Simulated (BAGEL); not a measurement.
**GeN2H6 (SMILES [NH2][GeH2][NH2]) at B3LYP/cc-pVDZ (density fitting with qzvpp-jkfit)**

Aim: the energy change on altering one bond length of GeN2H6 at B3LYP/cc-pVDZ (density fitting with qzvpp-jkfit), from 2 runs. 

Program for the calculation: BAGEL 1.2.2.

## Step 1: The molecule

GeN2H6: 9 atoms, total charge 0, spin state singlet. SMILES: `[NH2][GeH2][NH2]`. Geometry: relaxed at PBE0-D4/def2-TZVP. This is one conformer, not always the lowest.

Bond lengths: N1–Ge2 1.832 Å, Ge2–N3 1.832 Å, N1–H4 1.010 Å, N1–H5 1.010 Å, Ge2–H6 1.547 Å, Ge2–H7 1.547 Å, N3–H8 1.010 Å, N3–H9 1.010 Å. Some angles: N1–Ge2–N3 103.7°, N1–Ge2–H6 105.1°, N1–Ge2–H7 116.8°, N3–Ge2–H6 116.8°, N3–Ge2–H7 105.1°, Ge2–N1–H4 114.5°, Ge2–N1–H5 115.2°, Ge2–N3–H8 115.2°, Ge2–N3–H9 114.4°, H6–Ge2–H7 109.7°.

## Step 2: A single-point energy at B3LYP/cc-pVDZ (density fitting with qzvpp-jkfit)

Contents of job.json:

```json
{ "bagel": [

{
  "title": "molecule",
  "basis": "cc-pvdz.json",
  "df_basis": "qzvpp-jkfit",
  "angstrom": "true",
  "geometry": [
    { "atom": "N", "xyz": [      -1.105800,       0.639500,      -0.846000 ] },
    { "atom": "Ge", "xyz": [       0.520900,       0.271500,      -0.087500 ] },
    { "atom": "N", "xyz": [       0.178700,      -1.162400,       1.000600 ] },
    { "atom": "H", "xyz": [      -1.468700,      -0.096700,      -1.435300 ] },
    { "atom": "H", "xyz": [      -1.162400,       1.519600,      -1.337900 ] },
    { "atom": "H", "xyz": [       0.949100,       1.586100,       0.605600 ] },
    { "atom": "H", "xyz": [       1.642800,      -0.204000,      -1.040000 ] },
    { "atom": "H", "xyz": [       0.995600,      -1.630900,       1.365300 ] },
    { "atom": "H", "xyz": [      -0.461700,      -0.969200,       1.758000 ] }
  ]
},

{ "title": "ks", "xc_func": "b3lyp" },

{ "title": "print", "file": "orbitals.molden", "orbitals": "true" }

]}
```

The basis set cc-pVDZ is read from a file made from the Basis Set Exchange's data (not shown).

Launch:

```
$ BAGEL_NUM_THREADS=1 BAGEL job.json > job.out
```

Standard output:

```text
* using 1 threads per process

  ===============================================================
  ===============================================================

  *** Geometry ***

  { "atom" : "N", "xyz" : [     -2.089659,      1.208480,     -1.598708 ] },
  { "atom" : "Ge", "xyz" : [      0.984358,      0.513061,     -0.165351 ] },
  { "atom" : "N", "xyz" : [      0.337694,     -2.196618,      1.890860 ] },
  { "atom" : "H", "xyz" : [     -2.775441,     -0.182737,     -2.712324 ] },
  { "atom" : "H", "xyz" : [     -2.196618,      2.871628,     -2.528265 ] },
  { "atom" : "H", "xyz" : [      1.793539,      2.997295,      1.144418 ] },
  { "atom" : "H", "xyz" : [      3.104442,     -0.385504,     -1.965315 ] },
  { "atom" : "H", "xyz" : [      1.881411,     -3.081954,      2.580043 ] },
  { "atom" : "H", "xyz" : [     -0.872487,     -1.831523,      3.322139 ] },

  Number of auxiliary basis functions:      528

  Since a DF basis is specified, we compute 2- and 3-index integrals:
    o Being stored without compression. Storage requirement is 0.031 GB

  Number of basis functions:       85
  Number of electrons      :       52

    * METHOD: MOLECULE                             0.30

  *** Kohn-Sham DFT ***

    * Removing 15546 points whose weight is below 1.00e-10
    * Grid points: 118608

  === Nuclear Repulsion ===
   215.1071607444

       - DIIS with orbital gradients will be used.

  === KS iteration (b3lyp / cc-pvdz.json) ===
      0      -2166.04597051          0.11233081           0.51
      1      -2092.89671641          0.23852432           0.54
      2      -2149.50826595          0.09386555           0.44
      3      -2086.47439671          0.18711702           0.45
      4      -2178.51304903          0.08557069           0.50
      5      -2120.70648542          0.24317812           0.44
      6      -2129.84874979          0.30714174           0.47
      7      -2155.93524272          0.26064538           0.44
      8      -2165.92732509          0.15950404           0.43
      9      -2185.57810064          0.08714181           0.43
     10      -2187.18503162          0.05995220           0.44
     11      -2189.82109019          0.02437644           0.43
     12      -2190.14099544          0.00234857           0.43
     13      -2190.14441646          0.00109372           0.43
     14      -2190.14524001          0.00011052           0.43
     15      -2190.14524660          0.00004158           0.44
     16      -2190.14524764          0.00000831           0.43
     17      -2190.14524766          0.00000684           0.43
     18      -2190.14524768          0.00000140           0.43
     19      -2190.14524769          0.00000027           0.44
     20      -2190.14524769          0.00000007           0.43
     21      -2190.14524769          0.00000002           0.43
     22      -2190.14524769          0.00000000           0.43
    * SCF iteration converged.

    * Permanent dipole moment:
           (   -0.109461,    -0.059415,     0.018319) a.u.

    * METHOD: KS                                  11.14

    * METHOD: PRINT                                0.03

  ===============================================================
```

Wall time 12 s (1 thread of AMD EPYC 7B13 (Zen 3), shared host); peak memory 0.5 GiB.

## Step 3: The distorted shape

Contents of input.json:

```json
{ "bagel" : [

{
  "title" : "molecule",
  "basis" : "cc-pvdz.json",
  "df_basis" : "qzvpp-jkfit",
  "angstrom" : true,
  "geometry" : [
    { "atom" : "N", "xyz" : [      -0.913705,       0.581547,      -1.073191 ] },
    { "atom" : "Ge", "xyz" : [       0.712995,       0.213547,      -0.314691 ] },
    { "atom" : "N", "xyz" : [       0.370795,      -1.220353,       0.773409 ] },
    { "atom" : "H", "xyz" : [      -1.276605,      -0.154653,      -1.662491 ] },
    { "atom" : "H", "xyz" : [      -0.970305,       1.461647,      -1.565091 ] },
    { "atom" : "H", "xyz" : [       1.141195,       1.528147,       0.378409 ] },
    { "atom" : "H", "xyz" : [       1.834895,      -0.261953,      -1.267191 ] },
    { "atom" : "H", "xyz" : [       1.187695,      -1.688853,       1.138109 ] },
    { "atom" : "H", "xyz" : [      -0.461700,      -0.969200,       1.758000 ] }
  ]
},

{ "title" : "ks", "xc_func" : "b3lyp" },

{ "title" : "print", "file" : "orbitals.molden", "orbitals" : true }

]}
```

The basis set cc-pVDZ is read from a file made from the Basis Set Exchange's data (not shown).

Launch:

```
$ BAGEL_NUM_THREADS=1 BAGEL input.json > input.out
```

Standard output:

```text
* using 1 threads per process

  ===============================================================
  ===============================================================

  *** Geometry ***

  { "atom" : "N", "xyz" : [     -1.726652,      1.098965,     -2.028037 ] },
  { "atom" : "Ge", "xyz" : [      1.347365,      0.403545,     -0.594680 ] },
  { "atom" : "N", "xyz" : [      0.700701,     -2.306133,      1.461531 ] },
  { "atom" : "H", "xyz" : [     -2.412434,     -0.292252,     -3.141653 ] },
  { "atom" : "H", "xyz" : [     -1.833611,      2.762113,     -2.957593 ] },
  { "atom" : "H", "xyz" : [      2.156546,      2.887779,      0.715089 ] },
  { "atom" : "H", "xyz" : [      3.467449,     -0.495019,     -2.394644 ] },
  { "atom" : "H", "xyz" : [      2.244418,     -3.191470,      2.150714 ] },
  { "atom" : "H", "xyz" : [     -0.872487,     -1.831523,      3.322139 ] },

  Number of auxiliary basis functions:      528

  Since a DF basis is specified, we compute 2- and 3-index integrals:
    o Being stored without compression. Storage requirement is 0.031 GB

  Number of basis functions:       85
  Number of electrons      :       52

    * METHOD: MOLECULE                             0.30

  *** Kohn-Sham DFT ***

    * Removing 15192 points whose weight is below 1.00e-10
    * Grid points: 118962

  === Nuclear Repulsion ===
   213.5440098932

       - DIIS with orbital gradients will be used.

  === KS iteration (b3lyp / cc-pvdz.json) ===
      0      -2165.62206654          0.10917719           0.52
      1      -2084.54567660          0.23035353           0.51
      2      -2151.42690604          0.10292788           0.44
      3      -2117.75340758          0.27206750           0.61
      4      -2177.53792862          0.08857786           0.49
      5      -2185.15173526          0.08433652           0.45
      6      -2187.09547568          0.06906514           0.57
      7      -2189.48595395          0.03125028           0.45
      8      -2189.82846738          0.02199675           0.45
      9      -2190.08018390          0.00662251           0.45
     10      -2190.10085500          0.00287464           0.45
     11      -2190.10560344          0.00064827           0.45
     12      -2190.10584164          0.00019100           0.45
     13      -2190.10586090          0.00003127           0.45
     14      -2190.10586145          0.00000475           0.46
     15      -2190.10586147          0.00000090           0.45
     16      -2190.10586147          0.00000064           0.45
     17      -2190.10586147          0.00000033           0.46
     18      -2190.10586147          0.00000005           0.45
     19      -2190.10586147          0.00000003           0.45
     20      -2190.10586147          0.00000001           0.45
     21      -2190.10586147          0.00000000           0.45
    * SCF iteration converged.

    * Permanent dipole moment:
           (   -0.112185,    -0.072533,     0.029094) a.u.

    * METHOD: KS                                  11.25

    * METHOD: PRINT                                0.03

  ===============================================================
```

Wall time 12 s (1 thread of AMD EPYC 7B13 (Zen 3), shared host); peak memory 0.5 GiB.

## Step 4: Summary of results

At B3LYP/cc-pVDZ (density fitting with qzvpp-jkfit):

| quantity | value |
| --- | --- |
| first shape: total energy | -2190.14525 Eh |
| first shape: dipole moment | 0.32 D |
| first shape: HOMO energy | -6.61 eV |
| first shape: LUMO energy | 1.11 eV |
| first shape: HOMO–LUMO gap | 7.72 eV |
| distorted shape: total energy | -2190.10586 Eh |
| distorted shape: dipole moment | 0.35 D |
| distorted shape: HOMO energy | -6.55 eV |
| distorted shape: LUMO energy | 0.17 eV |
| distorted shape: HOMO–LUMO gap | 6.72 eV |
| energy change with the N3–H9 bond stretched from 1.010 to 1.314 Å | 1.072 eV |

In words: With the N3–H9 bond stretched from 1.010 to 1.314 Å the energy rises by 1.07 eV (25 kcal/mol). The first shape isn't relaxed at this level, so the change isn't measured from a minimum.
